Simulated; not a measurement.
This script makes vertical energies of changing the electron count of C2H4AlFSn, SMILES [F][SnH]1[CH]=[CH][AlH]1 with the Python package of the program (0.2.0).

`c2h4alfsn.py`:
```python
"""Removing and adding an electron on C2H4AlFSn at fixed geometry."""

import dft as az

BASIS_SET = "def2-SVPD"
FUNCTIONAL = "b3lyp"


def energy_of(molecule, charge=0, unpaired=0):
    calc = (
        molecule.calculation()
        .basis(gaussian=BASIS_SET)
        .functional(FUNCTIONAL)
    )
    if charge:
        calc = calc.charge(charge)
    if unpaired:
        calc = calc.spin("collinear", total=unpaired)
    return calc.run().report["free_energy_ev"]

geometry_ang = [
    ("F", (-0.9973, 1.0095, -2.257)),
    ("Sn", (0.1024, 1.1619, -0.7091)),
    ("C", (0.984, -0.7369, -0.2844)),
    ("C", (0.0328, -1.3223, 0.3639)),
    ("Al", (-0.8735, 0.2386, 1.2573)),
    ("H", (1.1739, 2.5632, -0.5984)),
    ("H", (1.9247, -1.1703, -0.7259)),
    ("H", (-0.1902, -2.3553, 0.6064)),
    ("H", (-2.0682, 0.5653, 2.3301)),
]
mol = az.Crystal.molecule()
for symbol, xyz in geometry_ang:
    mol = mol.atom(symbol, xyz)

# delta-SCF style differences, no relaxation
parent = energy_of(mol, 0, 0)
cation = energy_of(mol, 1, 1)
print(f"E(N)   = {parent:.5f} eV")
print(f"E(N-1) = {cation:.5f} eV  (1 unpaired)")
print(f"vertical ionisation energy {cation - parent:.3f} eV")
anion = energy_of(mol, -1, 1)
print(f"E(N+1) = {anion:.5f} eV  (1 unpaired)")
print(f"vertical electron affinity {parent - anion:.3f} eV" + ("" if anion < parent else " (unbound in this basis)"))
print(f"fundamental gap IP - EA = {cation + anion - 2 * parent:.3f} eV")
```

What does it cost to change the electron count at this fixed geometry?

At this unrelaxed geometry removing an electron costs 8.69 eV and adding one releases 0.80 eV.

The run itself:

```console
$ python c2h4alfsn.py
E(N)   = -17279.29603 eV
E(N-1) = -17270.60866 eV  (1 unpaired)
vertical ionisation energy 8.687 eV
E(N+1) = -17280.09531 eV  (1 unpaired)
vertical electron affinity 0.799 eV
fundamental gap IP - EA = 7.888 eV
```

Caveats:
- Total energies depend on the basis set; only differences at equal settings carry meaning.
- The geometry is a force-field or estimated start, not a minimum of this method, and the basis set is short of its limit. All parts are taken at fixed geometry, without zero-point energy. At an unrelaxed start these energies can be a whole eV from those at the minimum, and a small affinity can change sign.
- def2 sets replace the cores of elements past krypton by effective core potentials.
- b3lyp holds the VWN-RPA fit, as in Gaussian; the form of ORCA and Turbomole is b3lyp5.
- Run time: 80 s on 1 thread of Arm Neoverse V2 (shared host), peak memory 0.58 GiB.
